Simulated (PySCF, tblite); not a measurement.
**C₅H₅BrF radical: geometry, infrared bands and EPR parameters**

Aim: predict the infrared bands and EPR parameters of C₅H₅BrF radical (`FC1=C(Br)[CH]CC1`).

Programs: tblite 0.8.0 and PySCF 2.14.0, with density-fitted response routines of our own. Each step states its level of theory. These are calculated values for one molecule in the gas phase, unless marked as measured. Atoms count from 0, in the outputs and in this text.

### Step 1. The starting structure

12 atoms, charge 0, multiplicity 2; geometry from: force field or distance geometry start.

Bonds of the start (Å): F0–C1 1.36, C1–C2 1.36, C2–Br3 1.93, C2–C4 1.50, C4–C5 1.53, C5–C6 1.53, C6–C1 1.51, C4–H7 1.09, C5–H8 1.09, C5–H9 1.10, C6–H10 1.09, C6–H11 1.09.

### Step 2. Optimising the geometry with GFN2-xTB

The job: settings as JSON, then the geometry in Å.

```
{"job": {"kind": "relax", "xc": "GFN2-xTB", "basis": "xTB"}, "charge": 0, "multiplicity": 2}
F      0.012600     2.519300     0.262000
C      0.061000     1.198300    -0.038900
C      1.179900     0.447400    -0.249200
Br     2.976400     1.140900    -0.214400
C      0.740100    -0.957000    -0.526300
C     -0.515400    -1.000000     0.340600
C     -1.146600     0.306900    -0.157900
H      1.501800    -1.691600    -0.255500
H     -0.270600    -0.812300     1.390000
H     -1.164900    -1.860700     0.137400
H     -1.971700     0.600000     0.490100
H     -1.401300     0.108100    -1.204000
```

Launch:

```
$ OMP_NUM_THREADS=1 python probes_run.py task.json out
```

The driver reads the jobs from task.json and runs them one after another.

**Question.** This job is followed by: GFN2-xTB harmonic vibrations, gas phase; UKS B3LYP, def2-TZVP-core on Br, pcH-1 on C F H, non-relativistic, mean-field spin-orbit, GIAO. Predict these results of the whole session: strongest single infrared mode (GFN2-xTB); zero-point energy (GFN2-xTB); g(iso) (B3LYP); ⟨S²⟩; largest a(iso) (averaged by class); potential on the surface of density 0.002 e/bohr³, 1st and 99th percentile.

**Answer**, as computed:

```
                                                                  quantity                 value
                                 strongest single infrared mode (GFN2-xTB)  1498 cm⁻¹, 88 km/mol
                                              zero-point energy (GFN2-xTB)         52.3 kcal/mol
                                                            g(iso) (B3LYP)               2.00226
                                                                      ⟨S²⟩    0.775 (exact 0.75)
                                        largest a(iso) (averaged by class)   19F on F0, 93.2 MHz
potential on the surface of density 0.002 e/bohr³, 1st and 99th percentile    -0.80 V and 0.95 V
```

The optimisation took 53 steps and gained 1.186 eV; among the close pairs (by a distance rule), C2–C4 changed most, from 1.498 to 1.377 Å. No mode is imaginary among the 30: a minimum at this level. The strongest single mode, at 1498 cm⁻¹, moves mainly C1. GFN2-xTB is a fitted tight-binding method: band positions and strengths are rough. Its intensities can rank the bands wrongly. The largest spin populations lie on C4 (0.67 e), C1 (0.54 e). The isotropic g lies 0.1 ppt below the free-electron value. The hyperfine terms hold no scalar relativity, which the heavier nuclei need. The conformer search found further structures of the same energy, which may be mirror or relabelled copies of this one.

Wall times with 12 atoms in the input: PySCF, 3 min, on one thread of Arm Neoverse V1. The times give a sense of scale. The hosts were shared, so the times are rough.
